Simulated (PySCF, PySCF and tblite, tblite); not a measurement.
**C5H4N2: a path driven as a shift of bonds, and NMR exchange**

How fast is a shift of bonds in C5H4N2 (`C#Cc1cc[nH]n1`), and when do the exchanging lines merge?

Programs: PySCF 2.14.0 with density-fitted response routines of our own, and tblite 0.8.0. All values are computed, except where a source is named. Atoms count from 0 throughout.

## 1. The molecule as given

11 atoms, charge 0, multiplicity 1; geometry from: force field or distance geometry start.

Bonds of the start (Å): C0–C1 1.21, C0–H7 1.07, C1–C2 1.41, C2–C3 1.41, C2–N6 1.34, C3–C4 1.36, C3–H8 1.09, C4–H9 1.08, C4–N5 1.37, N5–H10 1.01, N5–N6 1.34.

## 2. GFN2-xTB relaxation, start minimum

Job settings and geometry (Å):

```
{"job": {"xc": "GFN2-xTB", "basis": "xTB", "kind": "relax"}, "charge": 0, "multiplicity": 1}
C     -0.752200    -0.057100     0.754000
C     -0.553000     0.507700    -0.297100
C     -0.286700     1.160500    -1.519600
C      0.734000     2.075300    -1.846700
C      0.510700     2.396400    -3.147300
N     -0.602700     1.697700    -3.537600
N     -1.110500     0.938800    -2.558700
H     -0.952300    -0.548900     1.678200
H      1.531600     2.423600    -1.195900
H      1.026300     3.051700    -3.835700
H     -1.060600     1.690200    -4.441400
```

Command:

```sh
$ OMP_NUM_THREADS=1 python ens_run.py task.json out
```

This one command runs the whole study; its stages follow in the order run.

What it wrote:

```text
step      E/eV     max force
  0    -503.20165    1.486
  1    -503.23593    1.622
  2    -503.23971    1.801
  3    -503.25577    0.446
  4    -503.25852    0.157
  5    -503.25938    0.090
  6    -503.26026    0.082
  7    -503.26059    0.061
  8    -503.26099    0.049
  9    -503.26118    0.036
 10    -503.26132    0.038
 11    -503.26149    0.039
 12    -503.26169    0.039
 13    -503.26195    0.050
 14    -503.26232    0.066
 15    -503.26286    0.073
 16    -503.26348    0.069
 17    -503.26394    0.049
 18    -503.26415    0.037
 19    -503.26428    0.043
 20    -503.26442    0.041
 21    -503.26454    0.028
 22    -503.26461    0.018
 23    -503.26464    0.013
 24    -503.26466    0.015
 25    -503.26467    0.010
 26    -503.26468    0.009
 27    -503.26468    0.005
 28    -503.26468    0.003
 29    -503.26469    0.003
```

The energy fell by 0.063 eV, and the atoms moved 0.05 Å (root mean square).

## 3. Relaxed scan, to the middle

Job settings and geometry (Å):

```
{"job": {"xc": "GFN2-xTB", "basis": "xTB", "coordinate": [["d", [10, 5], 1], ["d", [10, 6], -1]], "kind": "drive"}, "charge": 0, "multiplicity": 1}
C     -0.726258    -0.034328     0.763128
C     -0.564101     0.494683    -0.301935
C     -0.336690     1.136570    -1.534384
C      0.706930     2.044613    -1.833820
C      0.500842     2.386436    -3.145361
N     -0.594195     1.708709    -3.554000
N     -1.111283     0.951185    -2.596175
H     -0.879394    -0.502569     1.688937
H      1.478350     2.380751    -1.172661
H      1.038976     3.043465    -3.798511
H     -1.028638     1.726378    -4.463016
```

What it wrote:

```text
point  coordinate     E/eV
  0     -0.905     -503.19777
  1     -0.787     -502.99616
  2     -0.659     -502.65515
  3     -0.508     -502.16336
  4     -0.266     -501.51519
  5      0.004     -501.27396
```

The highest point is number 5, 44.4 kcal/mol above the first.

## 4. Relaxed scan, from the middle, back

Job settings and geometry (Å):

```
{"job": {"xc": "GFN2-xTB", "basis": "xTB", "coordinate": [["d", [10, 5], 1], ["d", [10, 6], -1]], "kind": "drive"}, "charge": 0, "multiplicity": 1}
C     -0.808274    -0.020061     0.632710
C     -0.576938     0.493781    -0.427244
C     -0.268554     1.131734    -1.642280
C      0.713580     2.103712    -1.865895
C      0.597276     2.431629    -3.205899
N     -0.333367     1.677373    -3.791805
N     -0.891220     0.843790    -2.795707
H     -1.007275    -0.483847     1.551731
H      1.420400     2.475690    -1.153136
H      1.153710     3.149244    -3.778061
H     -1.489185     1.555678    -3.532730
```

What it wrote:

```text
point  coordinate     E/eV
  0     -0.190     -501.38973
  1     -0.389     -501.80569
  2     -0.543     -502.27962
  3     -0.658     -502.65198
  4     -0.755     -502.92125
  5     -0.846     -503.11247
  6     -0.933     -503.22601
  7     -1.016     -503.26347
```

## 5. Relaxed scan, from the middle, on

job is that of step 4.

What it wrote:

```text
point  coordinate     E/eV
  0      0.212     -501.44659
  1      0.401     -501.87873
  2      0.550     -502.34937
  3      0.662     -502.71548
  4      0.760     -502.98893
  5      0.850     -503.18202
  6      0.936     -503.29887
  7      1.018     -503.34549
```

## 6. Nudged elastic band, leg 1

Job settings and geometry (Å):

```
{"job": {"xc": "GFN2-xTB", "basis": "xTB", "kind": "neb"}, "charge": 0, "multiplicity": 1}
C     -0.700979    -0.061679     0.740686
C     -0.546905     0.479698    -0.319320
C     -0.328593     1.135009    -1.546281
C      0.709965     2.049997    -1.841866
C      0.495595     2.404391    -3.148693
N     -0.599068     1.726798    -3.558453
N     -1.108168     0.957501    -2.605760
H     -0.847059    -0.540338     1.662270
H      1.483488     2.382368    -1.181307
H      1.027535     3.070011    -3.798114
H     -1.037508     1.751281    -4.465381
```

What it wrote:

```text
image   E - E0 / eV
  0       0.0000
  1       0.1338
  2       0.9761
  3       1.9918
  4       0.7418
  5       0.0062
  6      -0.0812
```

The highest point is number 3, 45.9 kcal/mol above the first.

## 7. Saddle search, leg 1

Job settings and geometry (Å):

```
{"job": {"xc": "GFN2-xTB", "basis": "xTB", "kind": "saddle"}, "charge": 0, "multiplicity": 1}
C     -0.664820    -1.405336     2.459947
C     -0.439580    -0.894237     1.397329
C     -0.135537    -0.265076     0.176775
C      0.855766     0.696857    -0.053010
C      0.729844     1.026197    -1.391110
N     -0.212542     0.281229    -1.970780
N     -0.775264    -0.542189    -0.969832
H     -0.862162    -1.863066     3.382450
H      1.575762     1.060063     0.651866
H      1.296360     1.726230    -1.972426
H     -1.367827     0.179328    -1.711209
```

What it wrote:

```text
step      E/eV     max force
  0    -501.27290   0.0647
  1    -501.27401   0.0375
  2    -501.27402   0.0017
lowest wavenumbers (cm-1): -1598.5 141.3 147.5 385.7 444.9 548.4
```

Point group C1; 1 imaginary mode, 1598i cm⁻¹, carried by H10. Steps downhill from it reached both ends.

## 8. DFT refinement, start: PBE0-D3(BJ)/def2-SVP

Job settings and geometry (Å):

```
{"job": {"xc": "PBE0", "basis": "def2-SVP", "kind": "refine"}, "charge": 0, "multiplicity": 1}
C     -0.726258    -0.034328     0.763128
C     -0.564101     0.494683    -0.301935
C     -0.336690     1.136570    -1.534384
C      0.706930     2.044613    -1.833820
C      0.500842     2.386436    -3.145361
N     -0.594195     1.708709    -3.554000
N     -1.111283     0.951185    -2.596175
H     -0.879394    -0.502569     1.688937
H      1.478350     2.380751    -1.172661
H      1.038976     3.043465    -3.798511
H     -1.028638     1.726378    -4.463016
```

What it wrote:

```text
step      E/eV     max force
  0     -8211.96288   1.0957
  1     -8212.01244   0.2100
  2     -8212.01311   0.0241
  3     -8212.01312   0.0041
```

Run time: 29 s. Hardware: 1 thread of Arm Neoverse V1, shared host; peak memory 0.55 GiB.

Relaxing gained 0.050 eV and moved the atoms by 0.03 Å on average (rms).

**DFT refinement, saddle of leg 1: PBE0-D3(BJ)/def2-SVP**

Job settings and geometry (Å):

```
{"job": {"xc": "PBE0", "basis": "def2-SVP", "kind": "refine"}, "charge": 0, "multiplicity": 1}
C     -0.676876    -1.411672     2.456603
C     -0.425520    -0.893763     1.403223
C     -0.118672    -0.261765     0.184294
C      0.868412     0.701589    -0.059549
C      0.729247     1.026391    -1.397586
N     -0.219826     0.278359    -1.964058
N     -0.766106    -0.546333    -0.955219
H     -0.896490    -1.871984     3.373001
H      1.592203     1.071150     0.637716
H      1.281107     1.734809    -1.984278
H     -1.367480     0.173220    -1.694147
```

What it wrote:

```text
step      E/eV     max force
  0     -8209.64567   1.4068
  1     -8209.73009   0.7839
  2     -8209.74656   0.0789
  3     -8209.74539   0.1343
  4     -8209.74733   0.0658
  5     -8209.74738   0.0474
  6     -8209.74824   0.0150
  7     -8209.74822   0.0187
  8     -8209.74823   0.0100
```

It took 65 s on 1 thread of Arm Neoverse V1, shared host; peak memory 0.55 GiB.

Relaxing gained 0.103 eV and moved the atoms by 0.04 Å on average (rms).

**DFT refinement, end: PBE0-D3(BJ)/def2-SVP**

Job settings and geometry (Å):

```
{"job": {"xc": "PBE0", "basis": "def2-SVP", "kind": "refine"}, "charge": 0, "multiplicity": 1}
C     -0.898751    -0.031934     0.488187
C     -0.584714     0.569313    -0.503147
C     -0.214321     1.273502    -1.657751
C      0.845429     2.133459    -1.897898
C      0.687342     2.521338    -3.233037
N     -0.374098     1.954463    -3.775331
N     -0.910893     1.205583    -2.821689
H     -1.166600    -0.553335     1.357714
H      1.608967     2.429286    -1.208711
H      1.300740     3.184418    -3.809589
H     -1.744796     0.668946    -3.000966
```

What it wrote:

```text
step      E/eV     max force
  0     -8212.02292   1.1133
  1     -8212.07180   0.1838
  2     -8212.07239   0.0437
  3     -8212.07242   0.0370
  4     -8212.07246   0.0042
```

Wall time 36 s (1 thread of Arm Neoverse V1, shared host); peak memory 0.55 GiB.

Gain 0.050 eV; displacement 0.03 Å root mean square.

## 9. Shieldings, start: B3LYP/pcSseg-1

Job settings and geometry (Å):

```
{"job": {"kind": "nmr", "xc": "B3LYP", "basis": "pcSseg-1", "pop": false}, "charge": 0, "multiplicity": 1}
C     -0.740952    -0.049907     0.776783
C     -0.567974     0.488775    -0.295327
C     -0.328853     1.143553    -1.537800
C      0.718830     2.055757    -1.840232
C      0.505184     2.395038    -3.158045
N     -0.594696     1.706411    -3.547233
N     -1.116969     0.947654    -2.598205
H     -0.903726    -0.533376     1.722001
H      1.506292     2.402375    -1.177270
H      1.040126     3.059071    -3.833143
H     -1.032721     1.720544    -4.459329
```

What it wrote:

```text
coarse grid: 10040 points
cycle   1  E = -302.2125423280  dE =  1.329e+00  |g| = 4.449e-01  |ddm| = 3.422e+00
cycle   2  E = -302.1831062945  dE =  2.944e-02  |g| = 5.739e-01  |ddm| = 1.149e+00
cycle   3  E = -302.2603078005  dE = -7.720e-02  |g| = 1.535e-01  |ddm| = 6.229e-01
cycle   4  E = -302.2651350273  dE = -4.827e-03  |g| = 4.476e-02  |ddm| = 1.421e-01
cycle   5  E = -302.2654314635  dE = -2.964e-04  |g| = 2.595e-02  |ddm| = 4.737e-02
cycle   6  E = -302.2655898195  dE = -1.584e-04  |g| = 5.479e-03  |ddm| = 2.000e-02
cycle   7  E = -302.2655952852  dE = -5.466e-06  |g| = 2.736e-03  |ddm| = 5.363e-03
final grid: 99512 points
cycle   8  E = -302.3202039653  dE = -1.536e-05  |g| = 7.910e-03  |ddm| = 4.000e-02
cycle   9  E = -302.3201555843  dE =  4.838e-05  |g| = 1.623e-02  |ddm| = 1.955e-02
cycle  10  E = -302.3202181546  dE = -6.257e-05  |g| = 2.088e-03  |ddm| = 1.333e-02
cycle  11  E = -302.3202191344  dE = -9.798e-07  |g| = 5.444e-04  |ddm| = 1.716e-03
cycle  12  E = -302.3202191970  dE = -6.259e-08  |g| = 2.218e-04  |ddm| = 5.718e-04
cycle  13  E = -302.3202192080  dE = -1.099e-08  |g| = 5.724e-05  |ddm| = 1.993e-04
cycle  14  E = -302.3202192088  dE = -8.008e-10  |g| = 1.684e-05  |ddm| = 6.831e-05
converged SCF energy = -302.3202192088

GIAO shielding tensors (ppm)
atom      isotropic    diamagn.    paramagn.     s11        s22        s33       span
  0 C       96.309     260.803    -164.494     25.900     46.772    216.256    190.357
  1 C       99.561     248.603    -149.043      0.787      1.668    296.228    295.440
  2 C       40.063     249.164    -209.101    -42.239     40.909    121.519    163.758
  3 C       61.814     249.234    -187.421    -15.607     51.273    149.775    165.382
  4 C       49.194     252.831    -203.637    -29.444     40.963    136.063    165.507
  5 N       38.630     328.743    -290.113    -70.393     62.573    123.709    194.102
  6 N      -95.376     323.752    -419.127   -370.680    -96.031    180.584    551.265
  7 H       28.468      33.500      -5.033     24.217     24.856     36.330     12.113
  8 H       24.888      30.031      -5.143     22.777     25.086     26.801      4.024
  9 H       24.159      27.405      -3.246     22.048     24.882     25.547      3.499
 10 H       22.469      28.352      -5.882     16.910     23.588     26.909      9.999
```

Wall time 10 s (1 thread of Arm Neoverse V1, shared host); peak memory 0.67 GiB.

Key values: HOMO -6.70 eV, LUMO -0.50 eV; dipole 2.89 D.

(Part 1 of 2 ends here.)
